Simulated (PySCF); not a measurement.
# C4H4O3: magnetic properties

What do calculations give for the magnetic properties of C4H4O3 (`COC1=CC(=O)O1`)?

Computed with PySCF 2.14.0 and routines of our own; the level stands in each step. Atoms count from 0.

## Step 1: The starting structure

11 atoms, charge 0, multiplicity 1; geometry from: GFN2-xTB.

## Step 2: Magnetic properties: GIAO HF/pcSseg-1

The job: settings as JSON, then the geometry in Å.

```
{"job": {"kind": "mag", "xc": "HF", "basis": "pcSseg-1", "isotopologues": 2}, "charge": 0, "multiplicity": 1}
C      1.953143     0.321458    -0.045093
O      0.949321    -0.643999     0.269565
C     -0.283089    -0.336532     0.026127
C     -1.496074    -0.955964     0.150685
C     -2.092624     0.235089    -0.365816
O     -3.092009     0.771600    -0.672749
O     -0.703975     0.861182    -0.473831
H      2.691541     0.281534     0.754080
H      1.519525     1.318790    -0.120174
H      2.418923     0.049151    -0.994017
H     -1.859259    -1.899636     0.485180
```

Method: GIAO HF/pcSseg-1 magnetisability, rotational g tensor and spin-rotation constants, non-relativistic, gas phase.

Launch:

```
> OMP_NUM_THREADS=1 python excited_run.py task.json out
```

One launch serves the whole session: the jobs run in the order shown.

The log of the run:

```text
final grid: 99944 points
cycle   1  E = -378.0419594855  dE =  2.128e+00  |g| = 9.954e-01  |ddm| = 3.014e+00
cycle   2  E = -378.1697969779  dE = -1.278e-01  |g| = 7.222e-01  |ddm| = 1.054e+00
cycle   3  E = -378.2617471738  dE = -9.195e-02  |g| = 9.985e-02  |ddm| = 5.220e-01
cycle   4  E = -378.2644817017  dE = -2.735e-03  |g| = 3.932e-02  |ddm| = 9.670e-02
cycle   5  E = -378.2649463035  dE = -4.646e-04  |g| = 1.127e-02  |ddm| = 4.502e-02
cycle   6  E = -378.2650183137  dE = -7.201e-05  |g| = 5.761e-03  |ddm| = 1.781e-02
cycle   7  E = -378.2650454234  dE = -2.711e-05  |g| = 2.368e-03  |ddm| = 1.368e-02
cycle   8  E = -378.2650507720  dE = -5.349e-06  |g| = 9.678e-04  |ddm| = 6.616e-03
cycle   9  E = -378.2650514818  dE = -7.098e-07  |g| = 3.253e-04  |ddm| = 2.366e-03
cycle  10  E = -378.2650515882  dE = -1.065e-07  |g| = 1.178e-04  |ddm| = 9.291e-04
cycle  11  E = -378.2650515992  dE = -1.099e-08  |g| = 4.556e-05  |ddm| = 2.733e-04
cycle  12  E = -378.2650516005  dE = -1.261e-09  |g| = 1.417e-05  |ddm| = 9.594e-05
cycle  13  E = -378.2650516006  dE = -1.371e-10  |g| = 6.578e-06  |ddm| = 2.919e-05
converged SCF energy = -378.2650516006

Magnetisability tensor (1e-30 J/T^2)
     -804.42      -67.42       34.33
      -67.42     -834.06       -8.02
       34.33       -8.02     -846.31
isotropic -828.26   principal values    -894.00   -850.28   -740.52
isotropic susceptibility -49.879 1e-6 cm^3/mol

Inertial axes            a          b          c
rot. const./GHz      9.7474     1.7442     1.4935
chi total           -46.972    -51.416    -51.250
chi diamagnetic    -201.056   -741.234   -858.242
chi paramagnetic    154.084    689.818    806.992
quadrupole/D A       -1.251      0.359      0.893
g nuclear            0.5962     0.5485     0.5516
g electronic        -0.7056    -0.5653    -0.5662
g total             -0.1093    -0.0167    -0.0146

Spin-rotation constants (kHz, H = +C I.J)
atom  isotope        aa         bb         cc
  7     1H       -0.080     -0.189     -0.074
  8     1H       -0.602      0.004     -0.143
  9     1H       -0.825     -0.193      0.043
 10     1H       -1.048      0.105     -0.189
  0    13C*       1.801      0.274      0.307
  1    17O*      -1.437     -0.391     -0.063
  2    13C*       4.683      0.860      0.325
  3    13C*       2.006      0.399      0.247
  4    13C*       3.146      0.759      0.418
  5    17O*      -5.576     -0.760     -0.148
  6    17O*      -2.585     -0.384     -0.368
* in the singly substituted isotopologue

Isotopologues: g along a, b, c
2H    at 7,8,9,10          -0.0931    -0.0157    -0.0138
13C   at 0                 -0.1087    -0.0165    -0.0145
```

Wall time 11 s (1 thread of Arm Neoverse N1, shared host); peak memory 0.65 GiB.

Key values:

```tsv
quantity	value
magnetisability	-828·10⁻³⁰ J/T²
molar susceptibility	-49.9·10⁻⁶ cm³/mol
rotational g (a, b, c)	-0.1093, -0.0167, -0.0146
```

## Step 3: Magnetic properties: GIAO B3LYP/pcSseg-1

Settings changed since step 2:

```diff
@@ -1,2 +1,2 @@
-{"job": {"kind": "mag", "xc": "HF", "basis": "pcSseg-1", "isotopologues": 2}, "charge": 0, "multiplicity": 1}
+{"job": {"kind": "mag", "xc": "B3LYP", "basis": "pcSseg-1", "scf": {"conv": 1e-08}}, "charge": 0, "multiplicity": 1}
 C      1.953143     0.321458    -0.045093
```

With the program's defaults for keys left out, this is: GIAO B3LYP/pcSseg-1 magnetisability, rotational g tensor and spin-rotation constants, non-relativistic, gas phase.

The log of the run:

```text
final grid: 99944 points
cycle   1  E = -380.1935575060  dE =  1.515e+00  |g| = 1.094e+00  |ddm| = 3.087e+00
cycle   2  E = -379.4777081899  dE =  7.158e-01  |g| = 2.221e+00  |ddm| = 2.333e+00
cycle   3  E = -380.3830662714  dE = -9.054e-01  |g| = 3.623e-01  |ddm| = 1.900e+00
cycle   4  E = -380.4070620003  dE = -2.400e-02  |g| = 1.300e-01  |ddm| = 3.381e-01
cycle   5  E = -380.4094230517  dE = -2.361e-03  |g| = 5.187e-02  |ddm| = 1.023e-01
cycle   6  E = -380.4099687095  dE = -5.457e-04  |g| = 1.451e-02  |ddm| = 4.660e-02
cycle   7  E = -380.4100128636  dE = -4.415e-05  |g| = 4.135e-03  |ddm| = 1.252e-02
cycle   8  E = -380.4100157542  dE = -2.891e-06  |g| = 1.361e-03  |ddm| = 3.051e-03
cycle   9  E = -380.4100160914  dE = -3.372e-07  |g| = 4.059e-04  |ddm| = 1.101e-03
cycle  10  E = -380.4100161227  dE = -3.127e-08  |g| = 1.625e-04  |ddm| = 4.781e-04
cycle  11  E = -380.4100161290  dE = -6.300e-09  |g| = 5.552e-05  |ddm| = 1.650e-04
converged SCF energy = -380.4100161290

Magnetisability tensor (1e-30 J/T^2)
     -751.82      -73.48       36.18
      -73.48     -793.68       -2.79
       36.18       -2.79     -795.13
isotropic -780.21   principal values    -856.11   -797.06   -687.48
isotropic susceptibility -46.985 1e-6 cm^3/mol

Inertial axes            a          b          c
rot. const./GHz      9.7474     1.7442     1.4935
chi total           -43.710    -49.210    -48.036
chi diamagnetic    -200.468   -739.578   -856.518
chi paramagnetic    156.758    690.367    808.482
quadrupole/D A       -0.004     -0.207      0.212
g nuclear            0.5962     0.5485     0.5516
g electronic        -0.7178    -0.5657    -0.5673
g total             -0.1216    -0.0171    -0.0157

Spin-rotation constants (kHz, H = +C I.J)
atom  isotope        aa         bb         cc
  7     1H       -0.045     -0.190     -0.072
  8     1H       -0.573      0.009     -0.142
  9     1H       -0.818     -0.193      0.048
 10     1H       -1.029      0.107     -0.192
  0    13C*       2.060      0.311      0.347
  1    17O*      -1.982     -0.420     -0.101
  2    13C*       4.861      0.869      0.363
  3    13C*       2.249      0.414      0.278
  4    13C*       3.381      0.773      0.447
  5    17O*      -5.665     -0.769     -0.188
  6    17O*      -2.963     -0.432     -0.419
* in the singly substituted isotopologue
```

It took 22 s on 1 thread of Arm Neoverse N1, shared host; peak memory 0.7 GiB.

In short:

```tsv
quantity	value
magnetisability	-780·10⁻³⁰ J/T²
molar susceptibility	-47.0·10⁻⁶ cm³/mol
rotational g (a, b, c)	-0.1216, -0.0171, -0.0157
```

## Step 4: Magnetic properties: GIAO B97-2/MINI

The job: settings as JSON, then the geometry in Å.

```
{"job": {"kind": "mag", "xc": "B97-2", "basis": "MINI", "scf": {"max_cycle": 86}}, "charge": 0, "multiplicity": 1}
C      2.539086     0.417895    -0.058621
O      1.234117    -0.837199     0.350435
C     -0.368016    -0.437492     0.033965
C     -1.944896    -1.242753     0.195891
C     -2.720411     0.305616    -0.475561
O     -4.019612     1.003080    -0.874574
O     -0.915168     1.119537    -0.615980
H      3.499003     0.365994     0.980304
H      1.975382     1.714427    -0.156226
H      3.144600     0.063896    -1.292222
H     -2.417037    -2.469527     0.630734
```

With the program's defaults for keys left out, this is: GIAO B97-2/MINI magnetisability, rotational g tensor and spin-rotation constants, non-relativistic, gas phase.

The log of the run:

```text
final grid: 99944 points
cycle   1  E = -376.6826391638  dE = -4.438e-01  |g| = 1.121e+00  |ddm| = 4.613e+00
cycle   2  E = -365.0555522388  dE =  1.163e+01  |g| = 4.726e+00  |ddm| = 8.796e+00
cycle   3  E = -376.8408560744  dE = -1.179e+01  |g| = 9.121e-01  |ddm| = 8.270e+00
cycle   4  E = -377.1817295995  dE = -3.409e-01  |g| = 3.155e-01  |ddm| = 1.824e+00
cycle   5  E = -377.0973230963  dE =  8.441e-02  |g| = 5.778e-01  |ddm| = 1.295e+00
cycle   6  E = -377.2178151187  dE = -1.205e-01  |g| = 1.362e-01  |ddm| = 8.237e-01
cycle   7  E = -377.2244704268  dE = -6.655e-03  |g| = 4.037e-02  |ddm| = 2.300e-01
cycle   8  E = -377.2248779254  dE = -4.075e-04  |g| = 2.086e-02  |ddm| = 5.740e-02
cycle   9  E = -377.2250037547  dE = -1.258e-04  |g| = 1.050e-02  |ddm| = 2.181e-02
cycle  10  E = -377.2250430968  dE = -3.934e-05  |g| = 2.849e-03  |ddm| = 1.803e-02
cycle  11  E = -377.2250464138  dE = -3.317e-06  |g| = 1.114e-03  |ddm| = 6.125e-03
cycle  12  E = -377.2250466842  dE = -2.704e-07  |g| = 7.986e-04  |ddm| = 2.815e-03
cycle  13  E = -377.2250469399  dE = -2.557e-07  |g| = 3.821e-05  |ddm| = 1.243e-03
cycle  14  E = -377.2250469406  dE = -7.750e-10  |g| = 1.381e-05  |ddm| = 9.995e-05
converged SCF energy = -377.2250469406

Magnetisability tensor (1e-30 J/T^2)
     -425.40       10.55        1.42
       10.55     -532.25       24.21
        1.42       24.21     -496.29
isotropic -484.64   principal values    -545.07   -484.71   -424.15
isotropic susceptibility -29.186 1e-6 cm^3/mol

Inertial axes            a          b          c
rot. const./GHz      5.7677     1.0321     0.8838
chi total           -25.971    -32.376    -29.211
chi diamagnetic    -293.078  -1203.487  -1395.469
chi paramagnetic    267.107   1171.112   1366.258
quadrupole/D A        3.967      2.458     -6.425
g nuclear            0.5962     0.5485     0.5516
g electronic        -0.7238    -0.5678    -0.5673
g total             -0.1275    -0.0193    -0.0157

Spin-rotation constants (kHz, H = +C I.J)
atom  isotope        aa         bb         cc
  7     1H       -0.000     -0.061     -0.022
  8     1H       -0.156      0.007     -0.052
  9     1H       -0.294     -0.063      0.026
 10     1H       -0.164      0.090     -0.051
  0    13C*       1.607      0.249      0.289
  1    17O*      -3.339     -0.846     -0.422
  2    13C*       4.092      0.617      0.303
  3    13C*       3.023      0.604      0.307
  4    13C*       1.979      0.598      0.351
  5    17O*      -5.683     -1.043     -0.594
  6    17O*      -7.415     -0.714     -0.828
* in the singly substituted isotopologue
```

Wall time 6.7 s (1 thread of Arm Neoverse N1, shared host); peak memory 0.33 GiB.

A normal end doesn't make this result sound: all coordinates were scaled by 1.3; the basis MINI is minimal.

## Step 5: Magnetic properties side by side

```tsv
level	ξ (10⁻³⁰ J/T²)	g(a)	g(b)	gap (eV)	functions	time
GIAO HF/pcSseg-1	-828	-0.1093	-0.0167	13.00	139	11 s
GIAO B3LYP/pcSseg-1	-780	-0.1216	-0.0171	5.48	139	22 s
```

## Step 6: Summary of results

| quantity | value |
| --- | --- |
| magnetisability (step 2, GIAO HF/pcSseg-1) | -828·10⁻³⁰ J/T² |
| molar susceptibility (step 2, GIAO HF/pcSseg-1) | -49.9·10⁻⁶ cm³/mol |
| rotational g (a, b, c) (step 2, GIAO HF/pcSseg-1) | -0.1093, -0.0167, -0.0146 |
| magnetisability over the levels | -828 to -780·10⁻³⁰ J/T² |
| runs | 0 failed, 1 ended on unsound input |

In words: The magnetisability spreads by 6.0 % over 2 levels, from GIAO HF/pcSseg-1 (11 s) to GIAO B3LYP/pcSseg-1 (22 s); the runs took 11 s to 22 s. Two levels can agree by chance, so this spread shows no convergence. Vibrational averaging and real surroundings are missing from these values.
